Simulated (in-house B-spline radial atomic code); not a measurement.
# Sb⁸⁺: excited configurations, part 2 of 2

How much energy does it take to promote electrons of Sb⁸⁺ to other shells? Each configuration is solved by itself and compared with the reference.

Calculated with an in-house B-spline radial atomic code; Dirac-Coulomb Hartree-Fock. How much energy does it take to promote electrons of Sb⁸⁺ to other shells? Each configuration is solved by itself and compared with the reference. Earlier steps stand in the parts before.

### 6 [Ar] 3d9 4s2 4p6 4d6 4f1 5s1

Settings of the run:

```ini
Z = 51
electrons = 43.0
configuration = [Ar] 3d9 4s2 4p6 4d6 4f1 5s1
hamiltonian = dirac
method = hf
spin_polarised = False
nucleus = fermi
rms_radius = 4.6802
mass_number = 121
atomic_mass = 120.903811353
speed_of_light = 137.035999084
```

Main fields:

```text
status: converged
scf [iteration, energy, orbital gradient]:
  - [1, -6413.850029, 1.27]
  - [2, -6434.26890708, 0.539]
  - [3, -6438.05979067, 0.162]
  - [4, -6438.44302081, 0.0468]
  - [5, -6438.47710414, 0.0202]
  - [6, -6438.48356268, 0.0021]
  - [7, -6438.48361638, 0.000132]
  - [8, -6438.48361657, 7.6e-06]
  - [9, -6438.48361657, 5.91e-07]
  - [10, -6438.48361657, 3.12e-08]
energy [hartree]: {"total": -6438.48361657, "kinetic": 6797.55854478, "nuclear": -15387.2490224, "coulomb": 2308.75497267, "exact_exchange": -157.548111596}
breit [hartree]: {"gaunt": 5.259817, "retardation": -0.5387086, "frequency_dependence": -0.04791669}
qed [hartree]: {"self_energy": 3.58624, "uehling": -0.4745123, "wichmann_kroll": 0.01015431}
recoil [hartree]: 0.01994018
total_with_corrections [hartree]: -6430.66860328
orbitals [hartree, bohr; first row names the columns]:
  - ["name", "occ", "eps", "<r>"]
  - ["1s1/2", 2.0, -1134.0385, 0.028416]
  - ["2s1/2", 2.0, -181.9698, 0.12195]
  - ["2p1/2", 2.0, -170.21475, 0.10328]
  - ["2p3/2", 4.0, -160.91598, 0.10869]
  - ["3s1/2", 2.0, -42.08827, 0.32599]
  - ["3p1/2", 2.0, -37.238852, 0.31673]
  - ["3p3/2", 4.0, -35.439547, 0.32739]
  - ["3d3/2", 3.6, -27.175042, 0.29759]
  - ["3d5/2", 5.4, -26.804341, 0.30096]
  - ["4s1/2", 2.0, -11.657181, 0.75924]
  - ["4p1/2", 2.0, -9.8263241, 0.78858]
  - ["4p3/2", 4.0, -9.4526179, 0.81079]
  - ["4d3/2", 2.4, -6.6328439, 0.88553]
  - ["4d5/2", 3.6, -6.570706, 0.89358]
  - ["4f5/2", 0.42857, -3.5590607, 1.1306]
  - ["4f7/2", 0.57143, -3.55557, 1.1338]
  - ["5s1/2", 1.0, -4.2727416, 1.6373]
sum_r [bohr^k]: {"-1": 301.7141, "1": 20.68433, "2": 17.69417}
energy_minus_base [hartree]: 23.6142926
energy_minus_base_with_corrections [hartree]: 23.6051801
```

Wall time 1.5 s (1 thread, shared host).

### 7 Run with [Ar] 3d9 4s2 4p6 4d6 4f1 6p1

Settings: those of step 6 with these lines changed.

```diff
@@ -2,3 +2,3 @@
 electrons = 43.0
-configuration = [Ar] 3d9 4s2 4p6 4d6 4f1 5s1
+configuration = [Ar] 3d9 4s2 4p6 4d6 4f1 6p1
 hamiltonian = dirac
```

Main fields:

```text
status: converged
scf [iteration, energy, orbital gradient]:
  - [1, -6411.30181543, 1.21]
  - [2, -6432.37194434, 0.47]
  - [3, -6435.94431236, 0.146]
  - [4, -6436.31491151, 0.0438]
  - [5, -6436.34927014, 0.0178]
  - [6, -6436.35543924, 0.00213]
  - [7, -6436.35549029, 0.000181]
  - [8, -6436.35549051, 1.36e-05]
  - [9, -6436.35549051, 5.54e-07]
  - [10, -6436.35549051, 5.75e-09]
energy [hartree]: {"total": -6436.35549051, "kinetic": 6795.20790503, "nuclear": -15371.9292553, "coulomb": 2297.8097105, "exact_exchange": -157.443850785}
breit [hartree]: {"gaunt": 5.258948, "retardation": -0.5387134, "frequency_dependence": -0.04796125}
qed [hartree]: {"self_energy": 3.584377, "uehling": -0.4742789, "wichmann_kroll": 0.01014938}
recoil [hartree]: 0.01993303
total_with_corrections [hartree]: -6428.54303641
orbitals [hartree, bohr; first row names the columns]:
  - ["name", "occ", "eps", "<r>"]
  - ["1s1/2", 2.0, -1134.3171, 0.028416]
  - ["2s1/2", 2.0, -182.23737, 0.12195]
  - ["2p1/2", 2.0, -170.48714, 0.10328]
  - ["2p3/2", 4.0, -161.1881, 0.10869]
  - ["3s1/2", 2.0, -42.346099, 0.32601]
  - ["3p1/2", 2.0, -37.502793, 0.3167]
  - ["3p3/2", 4.0, -35.703199, 0.32735]
  - ["3d3/2", 3.6, -27.440418, 0.29754]
  - ["3d5/2", 5.4, -27.069634, 0.30091]
  - ["4s1/2", 2.0, -11.893635, 0.75909]
  - ["4p1/2", 2.0, -10.07306, 0.78713]
  - ["4p3/2", 4.0, -9.6983164, 0.809]
  - ["4d3/2", 2.4, -6.8756609, 0.88179]
  - ["4d5/2", 3.6, -6.8130314, 0.88966]
  - ["4f5/2", 0.42857, -3.7906406, 1.1057]
  - ["4f7/2", 0.57143, -3.7868736, 1.1087]
  - ["6p1/2", 0.33333, -2.1603893, 3.0732]
  - ["6p3/2", 0.66667, -2.1273133, 3.1221]
sum_r [bohr^k]: {"-1": 301.4137, "1": 22.09374, "2": 25.30123}
energy_minus_base [hartree]: 25.7424187
energy_minus_base_with_corrections [hartree]: 25.730747
```

Run time: 1.6 s. Hardware: 1 thread, shared host.

### 8 Run with [Ar] 3d8 4s2 4p6 4d7 5p1 6g1

Settings: those of step 7 with these lines changed.

```diff
@@ -2,3 +2,3 @@
 electrons = 43.0
-configuration = [Ar] 3d9 4s2 4p6 4d6 4f1 6p1
+configuration = [Ar] 3d8 4s2 4p6 4d7 5p1 6g1
 hamiltonian = dirac
```

Main fields:

```text
status: converged
scf [iteration, energy, orbital gradient]:
  - [1, -6384.64431867, 1.31]
  - [2, -6411.14841689, 0.536]
  - [3, -6415.10307783, 0.178]
  - [4, -6415.53969264, 0.0589]
  - [5, -6415.58737512, 0.0189]
  - [6, -6415.59356668, 0.00159]
  - [7, -6415.59359566, 4.53e-05]
  - [8, -6415.59359568, 3.76e-06]
  - [9, -6415.59359568, 2.85e-07]
energy [hartree]: {"total": -6415.59359568, "kinetic": 6775.07658335, "nuclear": -15282.5915042, "coulomb": 2246.40649737, "exact_exchange": -154.485172215}
breit [hartree]: {"gaunt": 5.248975, "retardation": -0.5379546, "frequency_dependence": -0.04814774}
qed [hartree]: {"self_energy": 3.586889, "uehling": -0.4745394, "wichmann_kroll": 0.01015498}
recoil [hartree]: 0.01994911
total_with_corrections [hartree]: -6407.78826915
orbitals [hartree, bohr; first row names the columns]:
  - ["name", "occ", "eps", "<r>"]
  - ["1s1/2", 2.0, -1136.1213, 0.028417]
  - ["2s1/2", 2.0, -184.07281, 0.1219]
  - ["2p1/2", 2.0, -172.32513, 0.10323]
  - ["2p3/2", 4.0, -163.02328, 0.10863]
  - ["3s1/2", 2.0, -43.652865, 0.32413]
  - ["3p1/2", 2.0, -38.807243, 0.3145]
  - ["3p3/2", 4.0, -36.980376, 0.32497]
  - ["3d3/2", 3.2, -28.905332, 0.29132]
  - ["3d5/2", 4.8, -28.527117, 0.29454]
  - ["4s1/2", 2.0, -12.524883, 0.7459]
  - ["4p1/2", 2.0, -10.691175, 0.7706]
  - ["4p3/2", 4.0, -10.296354, 0.79167]
  - ["4d3/2", 2.8, -7.3895344, 0.85647]
  - ["4d5/2", 4.2, -7.3213581, 0.864]
  - ["5p1/2", 0.33333, -4.1236004, 1.6874]
  - ["5p3/2", 0.66667, -4.0363317, 1.7241]
  - ["6g7/2", 0.44444, -1.1482876, 4.7197]
  - ["6g9/2", 0.55556, -1.1483416, 4.7194]
sum_r [bohr^k]: {"-1": 299.662, "1": 24.52278, "2": 41.74842}
energy_minus_base [hartree]: 46.5043135
energy_minus_base_with_corrections [hartree]: 46.4855143
```

Wall time 1.6 s (1 thread, shared host).

### 9 Run with [Ar] 3d9 4s2 4p5 4d7 6p1 6d1

Settings: those of step 8 with these lines changed.

```diff
@@ -2,3 +2,3 @@
 electrons = 43.0
-configuration = [Ar] 3d8 4s2 4p6 4d7 5p1 6g1
+configuration = [Ar] 3d9 4s2 4p5 4d7 6p1 6d1
 hamiltonian = dirac
```

Main fields:

```text
status: converged
scf [iteration, energy, orbital gradient]:
  - [1, -6406.07830816, 1.23]
  - [2, -6428.37611208, 0.446]
  - [3, -6431.08575266, 0.145]
  - [4, -6431.38958854, 0.0485]
  - [5, -6431.42381772, 0.0185]
  - [6, -6431.42814056, 0.00156]
  - [7, -6431.42816999, 4.12e-05]
  - [8, -6431.42817, 3.87e-06]
  - [9, -6431.42817, 3.18e-07]
energy [hartree]: {"total": -6431.42817, "kinetic": 6789.95829929, "nuclear": -15338.6344268, "coulomb": 2273.62625664, "exact_exchange": -156.37829912}
breit [hartree]: {"gaunt": 5.252487, "retardation": -0.5376806, "frequency_dependence": -0.04776073}
qed [hartree]: {"self_energy": 3.584193, "uehling": -0.4743003, "wichmann_kroll": 0.01014975}
recoil [hartree]: 0.01992885
total_with_corrections [hartree]: -6423.62115291
orbitals [hartree, bohr; first row names the columns]:
  - ["name", "occ", "eps", "<r>"]
  - ["1s1/2", 2.0, -1134.9506, 0.028415]
  - ["2s1/2", 2.0, -182.82257, 0.12195]
  - ["2p1/2", 2.0, -171.07361, 0.10328]
  - ["2p3/2", 4.0, -161.77383, 0.1087]
  - ["3s1/2", 2.0, -42.951668, 0.32602]
  - ["3p1/2", 2.0, -38.100868, 0.31713]
  - ["3p3/2", 4.0, -36.301992, 0.32782]
  - ["3d3/2", 3.6, -28.049153, 0.29705]
  - ["3d5/2", 5.4, -27.678742, 0.3004]
  - ["4s1/2", 2.0, -12.357585, 0.75483]
  - ["4p1/2", 1.6667, -10.617979, 0.78043]
  - ["4p3/2", 3.3333, -10.238544, 0.80153]
  - ["4d3/2", 2.8, -7.325743, 0.86946]
  - ["4d5/2", 4.2, -7.2608895, 0.87689]
  - ["6p1/2", 0.33333, -2.2752439, 2.9661]
  - ["6p3/2", 0.66667, -2.2392864, 3.0133]
  - ["6d3/2", 0.4, -1.8407437, 3.4185]
  - ["6d5/2", 0.6, -1.8342148, 3.4321]
sum_r [bohr^k]: {"-1": 300.7609, "1": 24.25504, "2": 36.15477}
energy_minus_base [hartree]: 30.6697392
energy_minus_base_with_corrections [hartree]: 30.6526305
```

Wall time 1.4 s (1 thread, shared host).

### 10 Energies above the reference

The summary covers parts 1 to 2.

| net move | configuration | energy above the reference (eV) | with Breit, QED, recoil (eV) | largest <r> (bohr) |
| --- | --- | --- | --- | --- |
| 3d, 4d → 4f, 5s | [Ar] 3d9 4s2 4p6 4d6 4f1 5s1 | 642.58 | 642.33 | 1.64 |
| 3d, 4d → 5p, 6s | [Ar] 3d9 4s2 4p6 4d6 5p1 6s1 | 689.17 | 688.97 | 2.85 |
| 3d, 4d → 4f, 6s | [Ar] 3d9 4s2 4p6 4d6 4f1 6s1 | 693.80 | 693.50 | 2.88 |
| 3d, 4d → 4f, 6p | [Ar] 3d9 4s2 4p6 4d6 4f1 6p1 | 700.49 | 700.17 | 3.12 |
| 3d, 4d → 5g, 6s | [Ar] 3d9 4s2 4p6 4d6 5g1 6s1 | 749.00 | 748.75 | 2.81 |
| 3d, 4d → 5f, 5g | [Ar] 3d9 4s2 4p6 4d6 5f1 5g1 | 758.25 | 757.95 | 2.83 |
| 3d, 4p → 6d, 6p | [Ar] 3d9 4s2 4p5 4d7 6p1 6d1 | 834.57 | 834.10 | 3.43 |
| 2×3d → 5p, 6g | [Ar] 3d8 4s2 4p6 4d7 5p1 6g1 | 1265.45 | 1264.94 | 4.72 |

At the bottom stands 3d, 4d → 4f, 5s (642.58 eV), at the top 2×3d → 5p, 6g (1265.45 eV). 8 of them lie more than 2 % above the ionisation threshold that Koopmans' theorem gives (164.70 eV), where such states can decay by emitting an electron. Two partly filled shells share a symmetry and can mix in the average, which may lower the energy, for: 3d, 4d → 4f, 5s; 3d, 4d → 5p, 6s; 3d, 4d → 4f, 6s; 3d, 4d → 4f, 6p; 3d, 4d → 5g, 6s; 3d, 4d → 5f, 5g; 3d, 4p → 6d, 6p; 2×3d → 5p, 6g. These are averages over configurations, without correlation, not spectroscopic levels.
